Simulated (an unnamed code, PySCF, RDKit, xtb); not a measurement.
**GaH2BrO2: which of the isomers drawn lies lowest?**

A sample of isomers of GaH2BrO2 is drawn. Aim: find which of them has the lowest free energy at 298.15 K, then its properties. The sample is small against all isomers, and the most stable one of this formula need not be in it. One structure proposed beforehand is put among the starts (marked given), to see whether the search confirms or beats it.

The funnel: GFN2-xTB relaxations, single points with a density functional, relaxations at PBE0-D4/def2-SVP, harmonic vibrations, and a last energy at a higher level. All values are calculated.

4 further runs of the same task are left out: 4 set aside as unsound or not needed.

## 1. Candidates

Isomers were drawn by moving bonds and hydrogen atoms under normal valences; this is a sample, not all of them. O–O, O–halogen and N–halogen bonds and N–N–N chains are not drawn. That gives 1 candidate.

| label | SMILES | spin |
| --- | --- | --- |
| c118 | [OH][Ga]([OH])[Br] | singlet |

Candidates are built by distance geometry, with a force field where one applies, in up to four conformers (letters a to d).

## 2. Cheap relaxation of all starts

All 2 starts are relaxed the same way. One of them, c118b (drawn by moving bonds, embedded by distance geometry and UFF), in full:

File start.xyz:

```xyz
6
c118b
Br    -4.423194     0.626176     1.268602
Ga    -2.549463    -0.536323     2.030514
O     -2.680128    -2.174975     2.466591
O     -0.539019    -0.148227     1.267085
H     -2.691092    -2.430671     1.496770
H     -1.138148    -0.224677     0.506798
```

Started as:

```
xtb start.xyz --gfn 2 --opt
```

The program printed, shortened:

```text
* xtb version 6.7.1
[...]
          :  # basis functions                  30          :
[...]
          :  # electrons                        24          :
[...]
          :  Hamiltonian                  GFN2-xTB          :
[...]
          :  net charge                          0          :
          :  unpaired electrons                  0          :
[...]
   *** convergence criteria satisfied after 15 iterations ***
[...]
   *** GEOMETRY OPTIMIZATION CONVERGED AFTER 27 ITERATIONS ***
[...]
   *** convergence criteria satisfied after 3 iterations ***
[...]
         ::                     SUMMARY                     ::
         :::::::::::::::::::::::::::::::::::::::::::::::::::::
         :: total energy             -14.564673702045 Eh    ::
         :: gradient norm              0.000473685890 Eh/a0 ::
         :: HOMO-LUMO gap              4.049591480542 eV    ::
         ::.................................................::
         :: SCC energy               -14.615704821107 Eh    ::
         :: -> isotropic ES            0.071088178324 Eh    ::
         :: -> anisotropic ES         -0.006107909876 Eh    ::
         :: -> anisotropic XC         -0.017805816944 Eh    ::
         :: -> dispersion             -0.003162003775 Eh    ::
         :: repulsion energy           0.051031119062 Eh    ::
         :: add. restraining           0.000000000000 Eh    ::
         :: total charge               0.000000000000 e     ::
         :::::::::::::::::::::::::::::::::::::::::::::::::::::
[...]
        12        2.0000           -0.4594172             -12.5014 (HOMO)
        13                         -0.3105974              -8.4518 (LUMO)
[...]
     #   Z          covCN         q      C6AA      α(0)
     1  35          0.818    -0.006   184.869    21.922
     2  31          2.343     0.178   214.207    32.822
     3   8          1.563    -0.416    21.224     6.216
     4   8          1.563    -0.434    21.581     6.268
     5   1          0.813     0.344     0.602     1.218
     6   1          0.808     0.334     0.626     1.243
[...]
     #   Z sym  total        # sym  WBO       # sym  WBO       # sym  WBO
 ---------------------------------------------------------------------------
     1  35      1.497 --     2      1.215     4      0.144     3      0.129
     2  31      3.742 --     3      1.249     1      1.215     4      1.215
     3   8      2.309 --     2      1.249     5      0.840     1      0.129
     4   8      2.290 --     2      1.215     6      0.849     1      0.144
     5   1      0.882 --     3      0.840
     6   1      0.888 --     4      0.849
 ---------------------------------------------------------------------------
[...]
molecular dipole:
                 x           y           z       tot (Debye)
 q only:        0.415       0.215      -0.183
   full:        1.466      -0.745      -0.128       4.191
molecular quadrupole (traceless):
[...]
          | TOTAL ENERGY              -14.564673702045 Eh   |
          | GRADIENT NORM               0.000473685890 Eh/α |
          | HOMO-LUMO GAP               4.049591480542 eV   |
           -------------------------------------------------
[...]
```

## 3. Distinct minima at GFN2-xTB

2 of the 2 relaxations converged. 2 distinct structures remain:

| label | start | SMILES after | spin | energy (kcal/mol) |
| --- | --- | --- | --- | --- |
| c118b | drawn | [OH][Ga]([OH])[Br] | singlet | 0.0 |
| c118a | given | [OH][Ga]([OH])[Br] | singlet | 1.7 |

## 4. Screening with a density functional

A choice of the minima (the low ones first, few conformers of a pattern, up to a cap) and the lowest that fell apart get a single point at r2SCAN-D4/def2-SVP on the tight-binding geometry, and one at HF/STO-3G for comparison. The lowest singlets are also tried as triplets at the same geometry (label ending in t). The first, c118a:

File input.yaml:

```yaml
crystal:
  periodic: [false, false, false]
  atoms:
    - {symbol: Br, position_ang: [-1.075294, -1.911542, -1.568301]}
    - {symbol: Ga, position_ang: [-0.172758, -0.331032, -0.267144]}
    - {symbol: O, position_ang: [-0.578598, 1.306987, -0.665671]}
    - {symbol: O, position_ang: [0.846828, -0.885091, 1.023383]}
    - {symbol: H, position_ang: [-0.298120, 2.106051, -0.224819]}
    - {symbol: H, position_ang: [1.319942, -0.349272, 1.656253]}
basis:
  gaussian: {orbitals: def2-SVP}
magnetization: {spin_polarized: false, initial_magnetization: 0}
hamiltonian: {xc: r2scan, dispersion: d4}
scf: {lower_state_search: "off"}
output: {orbitals: {seedname: orbitals}}
```

Started as:

```
dft run input.yaml --threads 2 --pin off --max-ram 5220MiB --events-out events.jsonl --progress --plain --runs-dir runs
```

The program printed, shortened:

```text
Warning: RAYON_NUM_THREADS=2 ignored (pool sized by the plan → 2); use --threads N
Functional definition: r2SCAN
  name "r2SCAN"
[...]
1102 factors; their error is unknown
[...]
mean field -126533.09309343 eV, -4650.0054039726 hartree, gradient 2.6e-6 eV, S^2 0.000000; 0 other end points of the search recorded, 0 dependent functions left out
reference -126533.09310385 eV, -4650.0054043555 hartree; 42, 42 occupied and 60, 60 virtual orbitals, 1102 factors
Total energy: -126533.12248994 eV, -4650.0064842745 hartree
Checks for a lower state left out: stability, starts, cluster_reference, orbital_swaps, neighbouring_geometries, increment
```

Run time: 2.3 s. Hardware: 2 threads of Arm Neoverse V1, shared host.

Relative energies in kcal/mol, each column from its lowest structure that stays in one piece:

| label | SMILES | spin | GFN2-xTB | HF/STO-3G | r2SCAN-D4/def2-SVP |
| --- | --- | --- | --- | --- | --- |
| c118b | [OH][Ga]([OH])[Br] | singlet | 0.0 | 0.0 | 0.0 |
| c118a | [OH][Ga]([OH])[Br] | singlet | 1.7 | 3.9 | 3.3 |
| c118bt | [OH][Ga]([OH])[Br] | triplet | – | – | 130.3 |

## 5. Refinement at PBE0-D4/def2-SVP

3 candidates are relaxed at PBE0-D4/def2-SVP (chosen among the lowest in one piece, with other spins of them). The first, c118a:

Changes to input.yaml since step 4:

```diff
@@ -10,6 +10,10 @@
 basis:
-  gaussian: {orbitals: def2-SVP}
-magnetization: {spin_polarized: false, initial_magnetization: 0}
-hamiltonian: {xc: r2scan, dispersion: d4}
-scf: {lower_state_search: "off"}
-output: {orbitals: {seedname: orbitals}}
+  gaussian:
+    orbitals: def2-SVP
+relax:
+  f_tol: 0.003
+hamiltonian:
+  xc: {name: PBE0}
+  dispersion: d4
+scf:
+  lower_state_search: "off"
```

Started as:

```
dft run input.yaml --threads 2 --pin off --max-ram 5220MiB --events-out events.jsonl --progress --plain --runs-dir runs
```

The program printed, shortened:

```text
Warning: RAYON_NUM_THREADS=2 ignored (pool sized by the plan → 2); use --threads N
[...]
Functional definition: PBE0
  name "PBE0"
[...]
1047 factors; integrals over basis functions are off by at most 2.1e-4 eV
[...]
mean field -126516.14762860 eV, -4649.3826696263 hartree, gradient 4.0e-6 eV, S^2 0.000000; 0 other end points of the search recorded, 0 dependent functions left out
[...]
reference -126516.14765493 eV, -4649.3826705939 hartree; 42, 42 occupied and 60, 60 virtual orbitals, 1047 factors
relax step   1: F+E_penalty+E_count = -126516.25957136 eV  Δ(F+E_penalty+E_count) = +0.000e0 eV  max|allowed force component| = 7.182e-1 eV/Å  Δτ_max = 0.0000 Å  (15 SCF iters, accepted)
[...]
relax step   5: F+E_penalty+E_count = -126516.36069461 eV  Δ(F+E_penalty+E_count) = -2.892e-3 eV  max|allowed force component| = 1.180e-2 eV/Å  Δτ_max = 0.0290 Å  (20 SCF iters, accepted)
[...]
relax step   6: F+E_penalty+E_count = -126516.36071970 eV  Δ(F+E_penalty+E_count) = -2.509e-5 eV  max|allowed force component| = 2.739e-3 eV/Å  Δτ_max = 0.0028 Å  (13 SCF iters, accepted)
Total energy: -126516.36074588 eV, -4649.3905015417 hartree
Atom 0 at    -1.100551    -1.960159    -1.603302 Å, force     0.000713     0.000841     0.000713 eV/Å
Atom 1 at    -0.191908    -0.361100    -0.294536 Å, force    -0.000926    -0.001789    -0.000292 eV/Å
Atom 2 at    -0.583957     1.329005    -0.663941 Å, force    -0.001432    -0.001596    -0.002637 eV/Å
Atom 3 at     0.864216    -0.881748     1.032233 Å, force    -0.001201    -0.001703    -0.001828 eV/Å
Atom 4 at    -0.176967     1.981183    -0.084631 Å, force     0.001785     0.001889     0.002739 eV/Å
Atom 5 at     1.231167    -0.171080     1.567879 Å, force     0.001060     0.002358     0.001304 eV/Å
Dipole moment:     0.277295     0.488029     0.399214 e Å
Checks for a lower state left out: stability, starts, cluster_reference, orbital_swaps, neighbouring_geometries, increment
```

Wall time 14 s (2 threads of Arm Neoverse V1, shared host).

Energy change by step (eV): 0.0000, -0.0396, -0.0850, -0.0982, -0.1011, -0.1011.

After the run. Bond lengths: Br1–Ga2 2.257 Å, Ga2–O3 1.774 Å, Ga2–O4 1.774 Å, O3–H5 0.963 Å, O4–H6 0.963 Å. Angles: Br1–Ga2–O3 117.7°, Br1–Ga2–O4 117.7°, O3–Ga2–O4 124.5°, Ga2–O3–H5 115.3°, Ga2–O4–H6 115.2°.

## 6. Ranking at PBE0-D4/def2-SVP

| label | spin | r2SCAN-D4/def2-SVP (kcal/mol) | PBE0-D4/def2-SVP, relaxed (kcal/mol) | time |
| --- | --- | --- | --- | --- |
| c118b | singlet | 0.0 | 0.0 | 15 s |
| c118a | singlet | 3.3 | 2.6 | 14 s |
| c118bt | triplet | 130.3 | 74.7 | 4 min |

c118b: Bond lengths: Br1–Ga2 2.268 Å, Ga2–O3 1.767 Å, Ga2–O4 1.773 Å, O3–H5 0.964 Å, O4–H6 0.963 Å. Angles: Br1–Ga2–O3 119.1°, Br1–Ga2–O4 121.9°, O3–Ga2–O4 119.0°, Ga2–O3–H5 112.6°, Ga2–O4–H6 114.2°.

c118a: Bond lengths: Br1–Ga2 2.257 Å, Ga2–O3 1.774 Å, Ga2–O4 1.774 Å, O3–H5 0.963 Å, O4–H6 0.963 Å. Angles: Br1–Ga2–O3 117.7°, Br1–Ga2–O4 117.7°, O3–Ga2–O4 124.5°, Ga2–O3–H5 115.3°, Ga2–O4–H6 115.2°.

c118bt: Bond lengths: Br1–Ga2 2.533 Å, Ga2–O3 1.940 Å, Ga2–O4 1.805 Å, O3–H5 0.973 Å, O4–H6 0.963 Å. Angles: Br1–Ga2–O3 67.4°, Br1–Ga2–O4 112.0°, O3–Ga2–O4 103.4°, Ga2–O3–H5 108.9°, Ga2–O4–H6 114.9°.

## 7. Are they minima? Harmonic frequencies

The lowest few in one piece go on as finalists. Harmonic vibrations at PBE0-D4/def2-SVP test each finalist and give the zero-point energy and the thermal terms. The first, c118a:

File input.yaml:

```yaml
crystal:
  periodic: [false, false, false]
  atoms:
    - symbol: Br
      position_ang: [-1.100551, -1.960159, -1.603302]
    - symbol: Ga
      position_ang: [-0.191908, -0.361100, -0.294536]
    - symbol: O
      position_ang: [-0.583957, 1.329005, -0.663941]
    - symbol: O
      position_ang: [0.864216, -0.881748, 1.032233]
    - symbol: H
      position_ang: [-0.176967, 1.981183, -0.084631]
    - symbol: H
      position_ang: [1.231167, -0.171080, 1.567879]
basis:
  gaussian:
    orbitals: def2-SVP
hamiltonian:
  xc: pbe0
  dispersion: d4
scf:
  lower_state_search: off
phonons: {}
```

Started as:

```
dft run input.yaml --threads 2 --pin off --max-ram 5220MiB --events-out events.jsonl --progress --plain --runs-dir runs
```

The program printed, shortened:

```text
Warning: RAYON_NUM_THREADS=2 ignored (pool sized by the plan → 2); use --threads N
[... 2 set-up lines as earlier in the session ...]
[...]
1048 factors; integrals over basis functions are off by at most 2.3e-4 eV
[...]
mean field -126516.25005944 eV, -4649.3864338902 hartree, gradient 5.3e-6 eV, S^2 0.000000; 0 other end points of the search recorded, 0 dependent functions left out
[...]
reference -126516.25008562 eV, -4649.3864348522 hartree; 42, 42 occupied and 60, 60 virtual orbitals, 1048 factors
[...]
1048 factors; integrals over basis functions are off by at most 2.3e-4 eV
mean field -126516.25003577 eV, -4649.3864330204 hartree, gradient 2.0e-6 eV, S^2 0.000000; 0 other end points of the search recorded, 0 dependent functions left out
[...]
reference -126516.25006195 eV, -4649.3864339823 hartree; 42, 42 occupied and 60, 60 virtual orbitals, 1048 factors
[...]
reference -126516.25001988 eV, -4649.3864324362 hartree; 42, 42 occupied and 60, 60 virtual orbitals, 1048 factors
Total energy: -126516.36074612 eV, -4649.3905015507 hartree
Atom 0 at    -1.100551    -1.960159    -1.603302 Å, force     0.000713     0.000842     0.000713 eV/Å
Atom 1 at    -0.191908    -0.361100    -0.294536 Å, force    -0.000919    -0.001794    -0.000284 eV/Å
Atom 2 at    -0.583957     1.329005    -0.663941 Å, force    -0.001447    -0.001615    -0.002656 eV/Å
Atom 3 at     0.864216    -0.881748     1.032233 Å, force    -0.001204    -0.001691    -0.001831 eV/Å
Atom 4 at    -0.176967     1.981183    -0.084631 Å, force     0.001799     0.001908     0.002758 eV/Å
Atom 5 at     1.231167    -0.171080     1.567879 Å, force     0.001057     0.002350     0.001300 eV/Å
Dipole moment:     0.277294     0.488029     0.399214 e Å
Vibrations: 131.06 173.10 178.94 210.17 316.39 320.31 692.76 741.40 760.04 827.79 3913.27 3916.57 cm⁻¹, zero-point energy 0.755175 eV
Checks for a lower state left out: stability, starts, cluster_reference, orbital_swaps, neighbouring_geometries, increment
```

Wall time 75 s (2 threads of Arm Neoverse V1, shared host).

## 8. Zero-point energy and free-energy terms

At 298.15 K and 1 atm, ideal gas, rigid rotor and harmonic oscillator:

| label | SMILES | spin | point group | lowest mode (cm⁻¹) | zero-point (kcal/mol) | G − E (kcal/mol) |
| --- | --- | --- | --- | --- | --- | --- |
| c118b | [OH][Ga]([OH])[Br] | singlet | Cs | 131 | 17.7 | -2.1 |
| c118a | [OH][Ga]([OH])[Br] | singlet | C2v | 131 | 17.4 | -2.2 |
| c118bt | [OH][Ga]([OH])[Br] | triplet | C1 | 107 | 16.8 | -4.4 |

Chiral structures get −RT ln 2 for their mirror image.

## 9. Energies at the top level

Single points at CCSD(T)/def2-SVP + MP2/def2-TZVPP - MP2/def2-SVP on the refined geometries decide the order.

c118b, CCSD(T)/def2-SVP:

File input.yaml:

```yaml
crystal:
  periodic: [false, false, false]
  atoms:
    - {symbol: Br, position_ang: [-4.221623, 0.920034, 1.416759]}
    - {symbol: Ga, position_ang: [-2.633466, -0.694550, 1.545019]}
    - {symbol: O, position_ang: [-3.065588, -2.275414, 2.205442]}
    - {symbol: O, position_ang: [-0.969269, -0.416945, 1.000721]}
    - {symbol: H, position_ang: [-2.322270, -2.889204, 2.213934]}
    - {symbol: H, position_ang: [-0.808829, 0.467383, 0.654486]}
basis:
  gaussian:
    orbitals: def2-SVP
correlation:
  method: ccsd_t
  frozen_orbitals: {Ga: 9, O: 1, H: 0, Br: 9}
```

Started as:

```
dft run input.yaml --threads 2 --pin off --max-ram 5220MiB --events-out events.jsonl --progress --plain --runs-dir runs
```

The program printed, shortened:

```text
Warning: RAYON_NUM_THREADS=2 ignored (pool sized by the plan → 2); use --threads N
Functional definition: HF
  name "HF"
[...]
984 factors; integrals over basis functions are off by at most 7.5e-4 eV
[...]
mean field -126423.95874954 eV, -4645.9947908084 hartree, gradient 1.1e-6 eV, S^2 0.000000; 0 other end points of the search recorded, 0 dependent functions left out
20 core orbitals not correlated: weight in the atoms' cores, before any rotation towards them, 1.000 or more for the frozen orbitals, at most 0.000 for the correlated occupied ones
reference -126423.95874954 eV, -4645.9947908084 hartree; 22, 22 occupied and 60, 60 virtual orbitals, 984 factors
second order -22.22118876 eV of doubles, -0.00000000 eV of singles
cycle   1  -21.49705107 eV  change    7.2e-1 eV  update   1.1e-1
[...]
cycle   9  -22.14766334 eV  change   -1.6e-5 eV  update   1.9e-5
perturbative correction -0.55315667 eV, -0.0203281328 hartree
Total energy: -126446.65956955 eV, -4646.8290305567 hartree
```

It took 13 s on 2 threads of Arm Neoverse V1, shared host.

## 10. c118b at MP2/def2-TZVPP

Changes to input.yaml since step 9:

```diff
@@ -11,5 +11,5 @@
   gaussian:
-    orbitals: def2-SVP
+    orbitals: def2-TZVPP
 correlation:
-  method: ccsd_t
+  method: mp2
   frozen_orbitals: {Ga: 9, O: 1, H: 0, Br: 9}
```

Started as:

```
dft run input.yaml --threads 2 --pin off --max-ram 5220MiB --events-out events.jsonl --progress --plain --runs-dir runs
```

The program printed:

```text
Warning: RAYON_NUM_THREADS=2 ignored (pool sized by the plan → 2); use --threads N
[... 2 set-up lines as earlier in the session ...]
  exchange = exact_x
  correlation = 0
1213 factors; integrals over basis functions are off by at most 7.6e-4 eV
mean field evaluation 1: about -126439.9114 eV, gradient 5.2e1 eV
mean field evaluation 2: about -126440.0339 eV, gradient 5.2e1 eV
mean field evaluation 4: about -126444.6503 eV, gradient 3.0e0 eV
mean field evaluation 8: about -126444.6921 eV, gradient 3.0e-1 eV
mean field -126444.69237555 eV, -4646.7567375106 hartree, gradient 3.4e-6 eV, S^2 0.000000; 0 other end points of the search recorded, 0 dependent functions left out
20 core orbitals not correlated: weight in the atoms' cores, before any rotation towards them, 1.000 or more for the frozen orbitals, at most 0.000 for the correlated occupied ones
reference -126444.69237555 eV, -4646.7567375106 hartree; 22, 22 occupied and 144, 144 virtual orbitals, 1213 factors
second order -26.65084510 eV of doubles, -0.00000000 eV of singles
Total energy: -126471.34322065 eV, -4647.7361380036 hartree
```

Run time: 5.1 s. Hardware: 2 threads of Arm Neoverse V1, shared host.

## 11. c118a at CCSD(T)/def2-SVP

File input.yaml:

```yaml
crystal:
  periodic: [false, false, false]
  atoms:
    - symbol: Br
      position_ang: [-1.100551, -1.960159, -1.603302]
    - symbol: Ga
      position_ang: [-0.191908, -0.361100, -0.294536]
    - symbol: O
      position_ang: [-0.583957, 1.329005, -0.663941]
    - symbol: O
      position_ang: [0.864216, -0.881748, 1.032233]
    - symbol: H
      position_ang: [-0.176967, 1.981183, -0.084631]
    - symbol: H
      position_ang: [1.231167, -0.171080, 1.567879]
basis:
  gaussian:
    orbitals: def2-SVP
magnetization:
  spin_polarized: false
correlation:
  method: ccsd_t
  frozen_orbitals: {Ga: 9, O: 1, H: 0, Br: 9}
```

Started as:

```
dft run input.yaml --threads 2 --pin off --max-ram 5220MiB --events-out events.jsonl --progress --plain --runs-dir runs
```

The program printed, shortened:

```text
Warning: RAYON_NUM_THREADS=2 ignored (pool sized by the plan → 2); use --threads N
[... 2 set-up lines as earlier in the session ...]
[...]
984 factors; integrals over basis functions are off by at most 6.3e-4 eV
[...]
mean field -126423.85902833 eV, -4645.9911261218 hartree, gradient 1.1e-6 eV, S^2 0.000000; 0 other end points of the search recorded, 0 dependent functions left out
20 core orbitals not correlated: weight in the atoms' cores, before any rotation towards them, 1.000 or more for the frozen orbitals, at most 0.000 for the correlated occupied ones
reference -126423.85902833 eV, -4645.9911261218 hartree; 22, 22 occupied and 60, 60 virtual orbitals, 984 factors
second order -22.21024802 eV of doubles, -0.00000000 eV of singles
cycle   1  -21.49029945 eV  change    7.2e-1 eV  update   1.1e-1
[...]
cycle   9  -22.13962101 eV  change   -1.7e-5 eV  update   1.6e-5
perturbative correction -0.55265607 eV, -0.0203097361 hartree
Total energy: -126446.55130541 eV, -4646.8250519230 hartree
```

Wall time 13 s (2 threads of Arm Neoverse V1, shared host).

## 12. Free energies and the winner

Energies in kcal/mol from c118b; G adds the thermal terms to the CCSD(T)/def2-SVP + MP2/def2-TZVPP - MP2/def2-SVP energy. The columns left of the relaxed level are at the tight-binding geometries.

| label | SMILES | spin | r2SCAN-D4/def2-SVP | PBE0-D4/def2-SVP | HF/def2-SVP | MP2/def2-SVP | CCSD(T)/def2-SVP + MP2/def2-TZVPP - MP2/def2-SVP | G | share at equilibrium | T1 |
| --- | --- | --- | --- | --- | --- | --- | --- | --- | --- | --- |
| c118b | [OH][Ga]([OH])[Br] | singlet | 0.0 | 0.0 | 0.0 | 0.0 | 0.0 | 0.0 | 94.4 % | 0.012 |
| c118a | [OH][Ga]([OH])[Br] | singlet | 3.3 | 2.6 | 2.3 | 2.6 | 1.7 | 1.7 | 5.6 % | 0.012 |
| c118bt | [OH][Ga]([OH])[Br] | triplet | 130.3 | 74.7 | 76.0 | 95.1 | 87.2 | 84.9 | < 0.1 % | 0.032 |

Lowest found: c118b, `[OH][Ga]([OH])[Br]`, a singlet of point group Cs. Bond lengths: Br1–Ga2 2.268 Å, Ga2–O3 1.767 Å, Ga2–O4 1.773 Å, O3–H5 0.964 Å, O4–H6 0.963 Å. Angles: Br1–Ga2–O3 119.1°, Br1–Ga2–O4 121.9°, O3–Ga2–O4 119.0°, Ga2–O3–H5 112.6°, Ga2–O4–H6 114.2°.

```xyz
6

Br   -4.2216    0.9200    1.4168
Ga   -2.6335   -0.6946    1.5450
O    -3.0656   -2.2754    2.2054
O    -0.9693   -0.4169    1.0007
H    -2.3223   -2.8892    2.2139
H    -0.8088    0.4674    0.6545
```

(Part 1 of 2 ends here.)
